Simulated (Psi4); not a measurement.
# CH4Se (SMILES C[SeH]) at PBE/def2-TZVP (sweep point 8)

What is the vertical ionisation energy of CH4Se at PBE/def2-TZVP (sweep point 8)? 

The calculation is run with Psi4 1.11.

6 further runs of the same task are left out: 2 for a known fault of the program, 4 that didn't finish.

### Step 1. The molecule

The species is CH4Se (6 atoms), meant as a singlet with charge 0. As SMILES, `C[SeH]`. The coordinates come from a PBE0-D4/def2-TZVP relaxation.

Bond lengths: C1–Se2 1.949 Å, C1–H3 1.087 Å, C1–H4 1.089 Å, C1–H5 1.088 Å, Se2–H6 1.468 Å. Angles: C1–Se2–H6 95.4°, Se2–C1–H3 110.6°, Se2–C1–H4 106.0°, Se2–C1–H5 110.6°, H3–C1–H4 109.3°, H3–C1–H5 110.9°, H4–C1–H5 109.3°.

### Step 2. A single-point energy at PBE/def2-TZVP (sweep point 8)

Input file input.dat:

```
memory 1600 mb

molecule mol {
  0 1
  C     -0.134400    -0.353500    -0.393800
  Se     0.854300     0.256800     1.170700
  H     -1.197900    -0.413200    -0.174800
  H      0.243900    -1.350000    -0.617200
  H      0.051300     0.300400    -1.242700
  H      0.182800     1.559600     1.257800
  units angstrom
  symmetry c1
}

set globals {
  basis                def2-TZVP
  puream               true
  scf_type             pk
  dft_radial_points    99
  dft_spherical_points 590
}

e_tot, wfn = energy("pbe", return_wfn=True)
```

Run with:

```
$ psi4 -i input.dat -o output.dat -n 1
```

output.dat, cut to the lines that bear on the results:

```text
[...]
  Running in c1 symmetry.
[...]
  Nuclear repulsion =  100.472744601353170
[...]
  Multiplicity = 1
[...]
  Nalpha       = 22
  Nbeta        = 22
[...]
    Number of basis functions: 103
[...]
   @RKS iter   1: -2440.66579621903020   -1.61920e+00   2.21478e-02 DIIS/ADIIS
[...]
   @RKS iter   9: -2441.65185806568843   -1.31463e-08   4.92520e-07 DIIS
[...]
    Orbital Energies [Eh]
    ---------------------
    Doubly Occupied:
       1A   -452.092903     2A    -57.404846     3A    -51.554047
       4A    -51.552809     5A    -51.549854     6A     -9.908877
       7A     -7.536202     8A     -5.528627     9A     -5.524721
      10A     -5.515369    11A     -1.968051    12A     -1.967655
      13A     -1.960251    14A     -1.957343    15A     -1.955937
      16A     -0.691051    17A     -0.578456    18A     -0.395277
      19A     -0.382907    20A     -0.340118    21A     -0.292095
      22A     -0.195312
[...]
  @RKS Final Energy: -2441.65185806568843
   => Energetics <=
    Nuclear Repulsion Energy =            100.4727446013531704
    One-Electron Energy =               -3597.0595059025863520
    Two-Electron Energy =                1148.5461501165050322
    DFT Exchange-Correlation Energy =     -93.6112468809603797
    Empirical Dispersion Energy =           0.0000000000000000
    VV10 Nonlocal Energy =                  0.0000000000000000
    Total Energy =                      -2441.6518580656884296
[...]
 Multipole Moments:
 ------------------------------------------------------------------------------------
     Multipole            Electronic (a.u.)      Nuclear  (a.u.)        Total (a.u.)
 ------------------------------------------------------------------------------------
 L = 1.  Multiply by 2.5417464519 to convert [e a0] to [Debye]
 Dipole X            :          4.7742953           -5.1333373           -0.3590420
 Dipole Y            :          1.5163436           -1.5188120           -0.0024684
 Dipole Z            :          6.5969729           -7.0183588           -0.4213859
 Magnitude           :                                                    0.5536094
[...]
```

Run time: 20 s. Hardware: 1 thread of Intel Xeon Platinum 8488C (Sapphire Rapids), shared host; peak memory 0.76 GiB.

### Step 3. The doublet cation at the same level

Input file job.inp:

```
memory 1600 mb

molecule {
  1 2
  C     -0.134400    -0.353500    -0.393800
  Se     0.854300     0.256800     1.170700
  H     -1.197900    -0.413200    -0.174800
  H      0.243900    -1.350000    -0.617200
  H      0.051300     0.300400    -1.242700
  H      0.182800     1.559600     1.257800
  units angstrom
  symmetry c1
}

set reference uks
set puream true
set scf_type pk
set dft_radial_points 99
set dft_spherical_points 590
set maxiter 150

e_tot, wfn = energy("pbe/def2-TZVP", return_wfn=True)
print_variables()
```

Run with:

```
$ psi4 -i job.inp -o job.out -n 1
```

job.out, cut to the lines that bear on the results:

```text
[...]
  Running in c1 symmetry.
[...]
  Nuclear repulsion =  100.472744601353170
[...]
  Multiplicity = 2
[...]
  Nalpha       = 22
  Nbeta        = 21
[...]
    Number of basis functions: 103
[...]
   @UKS iter   1: -2440.53186667359068   -1.48527e+00   2.08674e-02 DIIS/ADIIS
[...]
   @UKS iter   9: -2441.32561765083892   -6.66037e-08   8.69450e-07 DIIS
[...]
   @S^2 Observed:                7.530601866E-01
[...]
    Orbital Energies [Eh]
    ---------------------
    Alpha Occupied:
       1A   -452.425465     2A    -57.734809     3A    -51.884764
       4A    -51.882589     5A    -51.881303     6A    -10.146679
       7A     -7.865788     8A     -5.857109     9A     -5.852458
      10A     -5.848378    11A     -2.295683    12A     -2.294879
      13A     -2.291801    14A     -2.288665    15A     -2.287631
      16A     -0.975417    17A     -0.841621    18A     -0.648375
      19A     -0.624537    20A     -0.590122    21A     -0.565046
      22A     -0.514153
    Alpha Virtual:
      23A     -0.276622    24A     -0.243692    25A     -0.148616
[...]
  @UKS Final Energy: -2441.32561765083892
   => Energetics <=
    Nuclear Repulsion Energy =            100.4727446013531704
    One-Electron Energy =               -3583.7272698089686855
    Two-Electron Energy =                1135.2555361733448080
    DFT Exchange-Correlation Energy =     -93.3266286165682999
    Empirical Dispersion Energy =           0.0000000000000000
    VV10 Nonlocal Energy =                  0.0000000000000000
    Total Energy =                      -2441.3256176508389217
[...]
 Multipole Moments:
 ------------------------------------------------------------------------------------
     Multipole            Electronic (a.u.)      Nuclear  (a.u.)        Total (a.u.)
 ------------------------------------------------------------------------------------
 L = 1.  Multiply by 2.5417464519 to convert [e a0] to [Debye]
 Dipole X            :          4.5543971           -5.1333373           -0.5789402
 Dipole Y            :          1.6043045           -1.5188120            0.0854925
 Dipole Z            :          6.3986470           -7.0183588           -0.6197118
 Magnitude           :                                                    0.8523634
[...]
```

Wall time 26 s (1 thread of Intel Xeon Platinum 8488C (Sapphire Rapids), shared host); peak memory 0.76 GiB.

### Step 4. What came out

Level: PBE/def2-TZVP (sweep point 8).

| quantity | value |
| --- | --- |
| singlet CH4Se: total energy | -2441.65186 Eh |
| singlet CH4Se: dipole moment | 1.41 D |
| singlet CH4Se: HOMO energy | -5.31 eV |
| singlet CH4Se: LUMO energy | -0.75 eV |
| singlet CH4Se: HOMO–LUMO gap | 4.56 eV |
| doublet cation: total energy | -2441.32562 Eh |
| doublet cation: HOMO energy (highest over α and β) | -13.99 eV |
| doublet cation: LUMO energy (lowest over α and β) | -12.40 eV |
| doublet cation: ⟨S²⟩ | 0.753 |
| vertical ionisation energy (to the doublet cation) | 8.877 eV |

What this shows: The vertical ionisation energy comes to 8.88 eV (205 kcal/mol). The negative HOMO energy of the first species, 5.31 eV, lies 3.56 eV below that difference.
